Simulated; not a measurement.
**The series with 5 electrons, B to Md⁹⁶⁺**

An exercise on one series of results from a longer session: the logs are not shown, and one member is left open.

Program: a radial shooting solver on a logarithmic mesh, Libxc functionals. Level of theory: scalar-relativistic Kohn-Sham, r2SCAN, spin-polarised, spherical densities, finite nucleus; open shells are filled with parallel spins first. These are calculated values, not measurements, unless marked.

## Starting point

| Item | Value |
| --- | --- |
| electrons | 5 |
| ions | B, Al⁸⁺, Sc¹⁶⁺, Cu²⁴⁺, Rb³²⁺, Rh⁴⁰⁺, I⁴⁸⁺, Pm⁵⁶⁺, Tm⁶⁴⁺, Ir⁷²⁺, At⁸⁰⁺, Np⁸⁸⁺, Md⁹⁶⁺ |
| configuration | [He] 2s2 2p1 |

The outer shells:

[He] 2s2 2p1
```
[He] core
2s [↑↓]
2p [↑ ][  ][  ]
```

The first run:

Input:

```text
Z 5
configuration [He] 2s2 2p1
relativity scalar-relativistic
functional r2scan,r2scan
spin polarised
nucleus finite rms 2.406 fm
c 137.035999084
```

Steps of the session up to this table: B; Al⁸⁺; Sc¹⁶⁺; Cu²⁴⁺; Rb³²⁺; Rh⁴⁰⁺; I⁴⁸⁺; Pm⁵⁶⁺; Tm⁶⁴⁺; Ir⁷²⁺; At⁸⁰⁺; Np⁸⁸⁺; Md⁹⁶⁺.

One of the session's tables, all rows but one given; the rest of the session is left out.

```
  ion  E (hartree)  ε(1s down) (eV)  ε(2p up) (eV)  ε(2p down, empty) (eV)  <r>(2p up) (bohr)
    B    -24.62923          -183.50         -4.029                  -2.579              2.242
 Al⁸⁺   -204.24204          -1820.7        -308.01                 -299.54             0.4737
Sc¹⁶⁺   -562.26993          -5223.5        -1051.1                 -1035.5             0.2680
Cu²⁴⁺  -1102.55074         -10427.0        -2236.4                 -2213.7             0.1865
Rb³²⁺  -1831.10652         -17489.3        -3871.0                 -3841.1             0.1426
Rh⁴⁰⁺  -2756.44421           -26493        -5964.5                 -5927.5             0.1150
 I⁴⁸⁺            ?                ?              ?                       ?                  ?
Pm⁵⁶⁺   -5247.2450           -50810       -11581.4                -11530.0            0.08219
Tm⁶⁴⁺   -6848.1167           -66471       -15138.6                -15079.9            0.07154
Ir⁷²⁺   -8719.5179           -84795       -19222.8                -19156.7            0.06309
At⁸⁰⁺  -10897.5841          -106138         -23859                  -23786            0.05621
Np⁸⁸⁺  -13431.6087          -130984         -29077                  -28996            0.05047
Md⁹⁶⁺  -16391.7309          -160022         -34911                  -34822            0.04560
```

Q: Estimate the row for I⁴⁸⁺ from the others.

**Answer.** E (hartree): -3890.06745; ε(1s down) (eV): -37550; ε(2p up) (eV): -8529.5; ε(2p down, empty) (eV): -8485.3; <r>(2p up) (bohr): 0.09608. In the column «E (hartree)» it lies between Pm⁵⁶⁺ (-5247.2450) and Rh⁴⁰⁺ (-2756.44421).

The configuration is held, so it need not be the ground state of every ion.

Run times: 13 timed runs behind this needed 0.07 to 0.12 s of wall time each (median 0.08 s), on one thread (processor not recorded).
